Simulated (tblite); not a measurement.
# C2H4BeF2: the cost of one run

Programs: tblite 0.8.0 and PySCF 2.14.0. All values are calculated, for the isolated system unless a continuum is named. Atoms count from 0, parts from 1.

## (1) The system as given

9 atoms, charge 0, multiplicity 1; geometry: rigid parts in contact. Parts: 1 = atoms 0–2, `[F][Be][F]`, charge 0; 2 = atoms 3–8, `C=C`, charge 0.

## (2) Docking the parts with GFN2-xTB

Job settings and geometry (Å):

```
{"job": {"kind": "dock", "xc": "GFN2-xTB", "basis": "xTB"}, "charge": 0, "multiplicity": 1, "parts": [{"atoms": "0-2", "charge": 0, "multiplicity": 1}, {"atoms": "3-8", "charge": 0, "multiplicity": 1}]}
F     -0.982879    -0.924284    -0.234874
Be     0.000170    -0.000152    -0.000013
F      0.982709     0.924436     0.234887
C     -0.726553     2.118415     1.802404
C     -1.496199     1.360721     2.554953
H      0.274375     2.387591     2.097975
H     -1.059805     2.507049     0.853930
H     -2.497195     1.091752     2.259491
H     -1.163114     0.972220     3.503491
```

Level: GFN2-xTB search for minima from random contacts, gas phase.

Run with:

```bash
$ OMP_NUM_THREADS=1 python cluster_run.py task.json out
```

The driver reads the jobs from task.json and runs them one after another.

Q: Estimate the wall time of this first job on 1 thread of Arm Neoverse N1, shared host.

About 8.4 s.
